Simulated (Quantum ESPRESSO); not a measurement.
## TiTe under changes of volume

One of the cells (28.374 Å³/atom); the others are scaled copies at fixed shape and fractional positions:

```
Ti Te
1.0
     0.00000    3.05007    3.05007
     3.05007    0.00000    3.05007
     3.05007    3.05007    0.00000
Ti Te
1 1
Direct
  0.50000 0.50000 0.50000
  0.00000 0.00000 0.00000
```

The cell comes from a database or a generator and needn't be the stable form of this composition.

- Program: Quantum ESPRESSO 7.5
- Functional: PBE
- Potentials or basis: SSSP 1.3 efficiency PBE
- Cutoff: 748 eV
- Density cutoff: 5987 eV
- k mesh: 8 × 8 × 8
- Occupations: fermi-dirac, width 0.05 eV
- Spin: no spin polarisation

```csv
volume (Å³/atom),energy over the lowest point (meV/atom),pressure (GPa)
26.672,0.00,-9.0
27.240,33.47,-9.7
27.807,69.13,-10.2
28.374,106.67,-10.7
28.942,?,?
29.509,186.27,-11.5
30.077,227.87,-11.7
```

**Question.** What does the run at 28.942 Å³/atom give?

**Answer.** Energy over the lowest point 145.80 meV/atom; pressure -11.1 GPa.

Worked out: A Birch-Murnaghan fit of order 3 (a polynomial in V^(-2/3)) to the other rows has no minimum within the range. It gives 145.85 meV/atom at 28.942 Å³/atom, against the run's 145.80, and -dE/dV = -11.3 GPa, against -11.1.

Energies are extrapolated to zero smearing.

Time and hardware: 7 timed runs behind this (PBE single point; inputs of 2 atoms) took 30 to 34 s of wall time each (median 32 s), on one thread of Arm Neoverse V1. Launch command: `OMP_NUM_THREADS=1 pw.x -in pw.in > pw.out`. The hosts were shared with other jobs.
